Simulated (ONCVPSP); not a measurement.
# Indium: generating and testing an ONCV potential

Aim: build the potential from the settings below, then test how well it stands in for the atom: other configurations, scattering, ghost states and the plane-wave cutoff that it needs.

The numbers are computed with ONCVPSP 4.0.1 (LDA (Perdew-Zunger), scalar-relativistic, spin-unpolarised reference atom).

**1. Settings**

The settings as typed:

* element: indium (In, Z = 49)
* type: optimised norm-conserving Vanderbilt (ONCV)
* frozen core: [Kr] 4d10
* valence charge: 3
* reference configuration: 5s2 5p1
* partial waves: 5s: rc 2.20 bohr, ncon 5, nbas 8, qcut 2.4 1/bohr, 2 projectors, debl 1.9 Ha; 5p: rc 2.50 bohr, ncon 4, nbas 9, qcut 3.1 1/bohr, 3 projectors, debl 3.9 Ha; d scattering state at 0.42 Ha: rc 2.70 bohr, ncon 4, nbas 7, qcut 3.5 1/bohr, 2 projectors, debl 1 Ha
* local potential: polynomial inside 2.15 bohr (lpopt 3, dvloc0 0 Ha)
* core correction: not asked for

The outer shells as boxes (Hund's rule for the drawing; the calculation is spin-unpolarised):

```
[Kr] core
4d [↑↓][↑↓][↑↓][↑↓][↑↓]
5s [↑↓]
5p [↑ ][  ][  ]
```

The nodes and maxima of the atom's own shells, from an earlier all-electron run, set the scale for the radii.

All-electron outer shells of the reference configuration (LDA (Perdew-Zunger), scalar-relativistic, ld1.x):

```tsv
shell	level (eV)	outermost node (bohr)	outermost maximum (bohr)
4p	-78.05	0.42	0.82
4d	-18.71	0.40	0.94
5s	-8.49	1.02	2.13
5p	-2.70	1.14	2.85
```

**2. Generation**

Input file In.dat:

```
# ATOM AND REFERENCE CONFIGURATION
# atsym  z   nc   nv     iexc    psfile
  In 49.00    9    2        3      upf
#
#   n    l    f
    1    0    2.00
    2    0    2.00
    2    1    6.00
    3    0    2.00
    3    1    6.00
    3    2   10.00
    4    0    2.00
    4    1    6.00
    4    2   10.00
    5    0    2.00
    5    1    1.00
#
# PSEUDOPOTENTIAL AND OPTIMIZATION
# lmax
    2
#
#   l,   rc,      ep,       ncon, nbas, qcut
    0    2.20    0.00    5    8    2.40
    1    2.50    0.00    4    9    3.10
    2    2.70    0.42    4    7    3.50
#
# LOCAL POTENTIAL
# lloc, lpopt,  rc(5),   dvloc0
    4    3    2.15    0.00
#
# VANDERBILT-KLEINMAN-BYLANDER PROJECTORs
# l, nproj, debl
    0    2    1.90
    1    3    3.90
    2    2    1.00
#
# MODEL CORE CHARGE
# icmod, fcfact, rcfact
    0    0.00    0.00
#
# LOG DERIVATIVE ANALYSIS
# epsh1, epsh2, depsh
   -2.00    5.00    0.02
#
# OUTPUT GRID
# rlmax, drl
    6.00    0.01
#
# TEST CONFIGURATIONS
# ncnf
    4
# nvcnf
#   n    l    f
    2
    5    0    2.00
    5    1    0.00
#
    2
    5    0    1.00
    5    1    0.00
#
    2
    5    0    2.00
    5    1    0.50
#
    2
    5    0    0.00
    5    1    3.00
#
```

On the command line:

```sh
oncvpsp.x < In.dat > In.out
```

What the program wrote to In.out (without the consistency checks and plot data):

```text
ONCVPSP  (Optimized Norm-Conservinng Vanderbilt PSeudopotential)
scalar-relativistic version 4.0.1

#   n    l    f        energy (Ha)
    1    0    2.00    -1.0187340E+03
    2    0    2.00    -1.5256767E+02
    2    1    6.00    -1.3702337E+02
    3    0    2.00    -2.8931454E+01
    3    1    6.00    -2.3840750E+01
    3    2   10.00    -1.5912941E+01
    4    0    2.00    -4.3901324E+00
    4    1    6.00    -2.8681265E+00
    4    2   10.00    -6.8762377E-01
    5    0    2.00    -3.1187459E-01
    5    1    1.00    -9.9333774E-02

Reference configufation results
  iterations    23
  all-electron total energy (Ha)   -5.87644588D+03

Begin loop to  construct optimized pseudo wave functions
and semi-local pseudopoentials for all angular momenta

   Wellstate for l =  0  n =  7
     eigenvalue =   1.5881
     asymptotic potential =   2.0881
     half-point radius =  4.6235

Calculating optimized projector #   1

 for l=   0

    Fraction of norm inside rc  0.379684
    Optimizing pswf for qcut=   2.40 a_B^-1,  ecut=   2.88 Ha
    Residual kinetic energy error=  1.93D-02 Ha

    Energy error per electron        Cutoff
         Ha          eV             Ha
         0.01000     0.27211        3.71
         0.00100     0.02721       19.40
         0.00010     0.00272       28.59
         0.00001     0.00027       33.67

Calculating optimized projector #   2

 for l=   0

    Fraction of norm inside rc  0.118199
    Optimizing pswf for qcut=   2.40 a_B^-1,  ecut=   2.88 Ha
    Residual kinetic energy error=  1.49D-01 Ha

    Energy error per electron        Cutoff
         Ha          eV             Ha
         0.01000     0.27211        8.02
         0.00100     0.02721       23.68
         0.00010     0.00272       43.63
         0.00001     0.00027       49.79

   Wellstate for l =  1  n =  8
     eigenvalue =   3.8007
     asymptotic potential =   4.3007
     half-point radius =  4.3381

   Wellstate for l =  1  n = 10
     eigenvalue =   7.7007
     asymptotic potential =   8.2007
     half-point radius =  4.3973

Calculating optimized projector #   1

 for l=   1

    Fraction of norm inside rc  0.230401
    Optimizing pswf for qcut=   3.10 a_B^-1,  ecut=   4.82 Ha
    Residual kinetic energy error=  3.00D-04 Ha

    Energy error per electron        Cutoff
         Ha          eV             Ha
         0.01000     0.27211        0.97
         0.00100     0.02721        3.61
         0.00010     0.00272        9.37
         0.00001     0.00027       38.99

Calculating optimized projector #   2

 for l=   1

    Fraction of norm inside rc  0.156065
    Optimizing pswf for qcut=   3.10 a_B^-1,  ecut=   4.82 Ha
    Residual kinetic energy error=  1.03D-01 Ha

    Energy error per electron        Cutoff
         Ha          eV             Ha
         0.01000     0.27211       12.49
         0.00100     0.02721       49.72
         0.00010     0.00272       57.10
         0.00001     0.00027       70.90

Calculating optimized projector #   3

 for l=   1

    Fraction of norm inside rc  0.097381
    Optimizing pswf for qcut=   3.10 a_B^-1,  ecut=   4.82 Ha
    Residual kinetic energy error=  1.33D+00 Ha

    Energy error per electron        Cutoff
         Ha          eV             Ha
         0.01000     0.27211       15.82
         0.00100     0.02721       33.48
         0.00010     0.00272       67.43
         0.00001     0.00027       84.93

   Wellstate for l =  2  n =  6
     eigenvalue =   0.4200
     asymptotic potential =   0.9200
     half-point radius =  8.8842

   Wellstate for l =  2  n =  6
     eigenvalue =   1.4200
     asymptotic potential =   1.9200
     half-point radius =  4.3093

Calculating optimized projector #   1

 for l=   2

    Fraction of norm inside rc  0.109911
    Optimizing pswf for qcut=   3.51 a_B^-1,  ecut=   6.14 Ha
    Residual kinetic energy error=  8.75D-04 Ha

    Energy error per electron        Cutoff
         Ha          eV             Ha
         0.01000     0.27211        1.29
         0.00100     0.02721        5.86
         0.00010     0.00272       21.03
         0.00001     0.00027       25.88

Calculating optimized projector #   2

 for l=   2

    Fraction of norm inside rc  0.345723
    Optimizing pswf for qcut=   3.51 a_B^-1,  ecut=   6.14 Ha
    Residual kinetic energy error=  1.28D-01 Ha

    Energy error per electron        Cutoff
         Ha          eV             Ha
         0.01000     0.27211       17.35
         0.00100     0.02721       30.62
         0.00010     0.00272       35.87
         0.00001     0.00027       53.60

Construct Vanderbilt / Kleinmman-Bylander projectors

B matrix Hermiticity error, ll=   0
   1   2   -1.0867E-04

  Orthonormal projector coefficients  5.0657E+00  1.0864E+00

B matrix Hermiticity error, ll=   1
   1   2    1.1099E-04
   1   3    1.2538E-04
   2   3   -2.3011E-04

  Orthonormal projector coefficients  5.2579E+00  4.0280E+00  8.2308E-01

B matrix Hermiticity error, ll=   2
   1   2   -4.1410E-05

  Orthonormal projector coefficients -5.1825E+00  6.7198E-01

Pseudoatom total energy   -1.938277

Diagnostic tests using Vanderbilt-Kleinman-Bylander pseudopotentials
  1 or more projectors used as specified by nproj input data

   l    rcore       rmatch      e in        delta e   norm test  slope test

   0   2.2000287   2.2668263  -0.3118746  -0.0000012   1.0000274   1.0000473
   0   2.2000287   2.2668263   1.5881254   0.0000019   1.0002625   1.0002625

   1   2.5094810   2.5856743  -0.0993338   0.0000002   1.0000098   1.0000025
   1   2.5094810   2.5856743   3.8006662   0.0000652   1.0002229   1.0002229
   1   2.5094810   2.5856743   7.7006662   0.0001399   1.0002874   1.0002874

   2   2.7124246   2.7947796   0.4200000   0.0000040   1.0002416   1.0002416
run_diag: lschvkbbe ERROR   2   3   2  60  1.42000001E+00  1.22800001E+00
   2   2.7124246   2.7947796   1.4200000  -0.1920000   0.6028067   1.0718048

 Testing for bound ghosts
   n   l    E NL Schr. Eq   E Basis Diag.   E Cutoff

   1   0       -0.311876       -0.309350     53.87

   2   1       -0.099334       -0.090354     79.07

 Testing for highly-localized positive-energy ghosts
       l    <radius>/rc     E Basis Diag.   E Cutoff

       0        0.843891        3.586937     53.87  WARNING - GHOST(+)

       2        0.635953        0.057571     34.74  WARNING - GHOST(+)

Test configuration 0

   n   l     f        eae           eps        diff
   1   0  2.0000-1018.73400488
   2   0  2.0000 -152.56766628
   2   1  6.0000 -137.02337375
   3   0  2.0000  -28.93145366
   3   1  6.0000  -23.84075009
   3   2 10.0000  -15.91294082
   4   0  2.0000   -4.39013242
   4   1  6.0000   -2.86812653
   4   2 10.0000   -0.68762377
   5   0  2.0000   -0.31187459   -0.31187575   -1.17D-06
   5   1  1.0000   -0.09933377   -0.09933362    1.55D-07

    Total energies and differences
      AE_ref= -5.87644588D+03  AE_tst= -5.87644588D+03  dif=  0.00D+00
      PS_ref= -1.93827685D+00  PS_tst= -1.93827685D+00  dif=  4.44D-16
      PSP excitation error= -4.44D-16

Test configuration 1

   n   l     f        eae           eps        diff
   1   0  2.0000-1019.01354268
   2   0  2.0000 -152.84560382
   2   1  6.0000 -137.30151117
   3   0  2.0000  -29.20926530
   3   1  6.0000  -24.11857741
   3   2 10.0000  -16.19068006
   4   0  2.0000   -4.66806934
   4   1  6.0000   -3.14616849
   4   2 10.0000   -0.96475373
   5   0  2.0000   -0.56255702   -0.56143738    1.12D-03

    Total energies and differences
      AE_ref= -5.87644588D+03  AE_tst= -5.87624028D+03  dif=  2.06D-01
      PS_ref= -1.93827685D+00  PS_tst= -1.73316445D+00  dif=  2.05D-01
      PSP excitation error=  4.81D-04

Test configuration 2

   n   l     f        eae           eps        diff
   1   0  2.0000-1019.40910127
   2   0  2.0000 -153.23644526
   2   1  6.0000 -137.69264649
   3   0  2.0000  -29.60060977
   3   1  6.0000  -24.50990945
   3   2 10.0000  -16.58170654
   4   0  2.0000   -5.05926656
   4   1  6.0000   -3.53717260
   4   2 10.0000   -1.35073203
   5   0  1.0000   -0.88666520   -0.87437104    1.23D-02

    Total energies and differences
      AE_ref= -5.87644588D+03  AE_tst= -5.87551776D+03  dif=  9.28D-01
      PS_ref= -1.93827685D+00  PS_tst= -1.01570009D+00  dif=  9.23D-01
      PSP excitation error=  5.54D-03

Test configuration 3

   n   l     f        eae           eps        diff
   1   0  2.0000-1018.86470107
   2   0  2.0000 -152.69778226
   2   1  6.0000 -137.15356493
   3   0  2.0000  -29.06153303
   3   1  6.0000  -23.97083571
   3   2 10.0000  -16.04299261
   4   0  2.0000   -4.52031394
   4   1  6.0000   -2.99836312
   4   2 10.0000   -0.81756877
   5   0  2.0000   -0.43090826   -0.43064253    2.66D-04
   5   1  0.5000   -0.20372963   -0.20330097    4.29D-04

    Total energies and differences
      AE_ref= -5.87644588D+03  AE_tst= -5.87637071D+03  dif=  7.52D-02
      PS_ref= -1.93827685D+00  PS_tst= -1.86317762D+00  dif=  7.51D-02
      PSP excitation error=  7.14D-05

Test configuration 4

   n   l     f        eae           eps        diff
   1   0  2.0000-1018.85072845
   2   0  2.0000 -152.68175638
   2   1  6.0000 -137.13733772
   3   0  2.0000  -29.04716405
   3   1  6.0000  -23.95639626
   3   2 10.0000  -16.02830607
   4   0  2.0000   -4.50675906
   4   1  6.0000   -2.98453508
   4   2 10.0000   -0.79951789
   5   1  3.0000   -0.14676341   -0.14662472    1.39D-04

    Total energies and differences
      AE_ref= -5.87644588D+03  AE_tst= -5.87599891D+03  dif=  4.47D-01
      PS_ref= -1.93827685D+00  PS_tst= -1.49477187D+00  dif=  4.44D-01
      PSP excitation error=  3.46D-03
```

Wall time 4.7 s (1 thread, shared host).

Partial waves on a coarse radial grid (AE all-electron, PS pseudo):

```tsv
r (bohr)	5p AE	5p PS
0.135	0.0067	0.0022
0.270	0.1372	0.0090
0.405	0.0023	0.0212
0.540	-0.1530	0.0387
0.675	-0.2219	0.0611
0.810	-0.2061	0.0879
0.945	-0.1373	0.1196
1.080	-0.0437	0.1564
1.215	0.0558	0.1978
1.350	0.1508	0.2419
1.485	0.2364	0.2869
1.620	0.3104	0.3320
1.755	0.3728	0.3771
1.890	0.4239	0.4211
2.025	0.4648	0.4615
2.160	0.4967	0.4951
2.295	0.5207	0.5204
2.430	0.5377	0.5377
2.565	0.5489	0.5489
2.700	0.5550	0.5550
2.835	0.5568	0.5568
2.970	0.5550	0.5550
3.105	0.5502	0.5502
3.240	0.5429	0.5429
3.375	0.5334	0.5334
3.510	0.5223	0.5223
```

**3. The configuration tests of the same run**

The tests as a table, with energies relative to 5s2 5p1.

```csv
valence configuration,charge,ΔE all-electron (eV),error AE − PS (meV)
5s2 5p0,+1,5.594,+13
5s1 5p0,+2,25.255,+151
5s2 5p0.5,+0.5,2.045,+1.9
5s0 5p3,0,12.163,+94
```

**4. Does it scatter like the atom?**

Taken from the files of the generation run. The phase is arctan(r·R′/R) of the radial function R, unwrapped, with energies in Ha. A pole is an energy at which the radial function vanishes at the test radius. The pseudo phase is shifted by a multiple of π to meet the all-electron one at the reference energy. Levels narrower than the energy grid can be missing from the poles. The last column is the largest difference on the grid between −0.5 and +0.5 Ha.

| channel | radius (bohr) | reference (Ha) | poles AE | poles PS | window around the reference with phases within 0.05 rad (Ha) | largest difference near zero (rad) |
| --- | --- | --- | --- | --- | --- | --- |
| s | 2.23 | -0.31 | 1.27 | 1.27, 3.48 | below 2.8 | 0.000 |
| p | 2.54 | -0.10 | 1.23 | 1.22 | the whole range | 0.001 |
| d | 2.75 | 0.42 | -0.65, 1.95 | 0.08, 1.96 | 0.2 to 2.8 | 3.009 |

Phases (rad) along the scan:

```tsv
E (Ha)	d AE	d PS	p AE	p PS
-1.98	1.345	1.357	1.298	1.294
-1.62	1.312	1.333	1.250	1.247
-1.26	1.257	1.299	1.174	1.171
-0.90	1.081	1.248	1.030	1.027
-0.54	-1.784	1.162	0.665	0.663
-0.18	-2.037	0.970	-0.347	-0.347
0.18	-2.481	-2.413	-1.113	-1.113
0.54	-3.671	-3.668	-1.373	-1.374
0.90	-4.329	-4.326	-1.496	-1.498
1.26	-4.541	-4.541	-1.576	-1.578
1.62	-4.647	-4.646	-1.644	-1.646
1.98	-4.719	-4.715	-1.719	-1.721
2.34	-4.785	-4.771	-1.829	-1.833
2.70	-4.867	-4.829	-2.074	-2.080
3.06	-5.020	-4.899	-2.994	-3.003
3.42	-5.594	-5.010	-4.122	-4.123
3.78	-7.197	-5.244	-4.418	-4.418
4.14	-7.582	-5.965	-4.532	-4.532
4.50	-7.700	-7.062	-4.594	-4.594
4.86	-7.760	-7.449	-4.635	-4.635
```

**5. Convergence and ghost test**

From the same output: the cutoffs (Ha) at which the residual kinetic energy of the hardest occupied pseudo-wave falls to 1 and 0.1 mHa per electron are 19 Ha and 29 Ha.

The program's own ghost test: no bound ghost flagged; GHOST(+) flagged for s at 97.6 eV, d at 1.57 eV.

Cutoff (Ha) at which the first wave of each channel reaches a given error (Ha per electron):

```tsv
error	s	p	d
1.0e-02	3.7	1.0	1.3
3.2e-03	8.9	1.8	2.4
1.0e-03	19.4	3.6	5.9
3.2e-04	25.0	4.9	13.5
1.0e-04	28.6	9.4	21.0
3.2e-05	31.5	26.0	23.0
1.0e-05	33.7	39.0	25.9
```

**6. Outcome**

| quantity | value |
| --- | --- |
| cutoffs for 1 and 0.1 mHa per electron, occupied waves | 19 Ha and 29 Ha |
| bound ghosts | none found |
| GHOST(+) flags | s at 98 eV, d at 2 eV |
| largest test error (AE − PS) | +151 meV, for 5s1 5p0 |
| largest phase difference near zero energy, channels read | 3.009 rad |

**Reading.** By total energies transferability is poor: the largest error is 151 meV on 25.3 eV, for 5s1 5p0. By its cutoff, 19 Ha for the looser tolerance, it is of middling hardness. At the looser tolerance the 5s wave is the slowest; 5p needs 4 Ha. It is free of bound ghosts as far as tested. Of the channels read, d scatters worst near zero energy, by up to 3.01 rad. A step near π is an extra or missing state, not a misfit of shape. The pseudo curves have a pole with no partner nearby in the atom's: d at 0.08 Ha. At positive energy that is a spurious or a displaced resonance. The program also flags highly localised states, GHOST(+) (s, d). All of this concerns the isolated atom, not yet a solid.
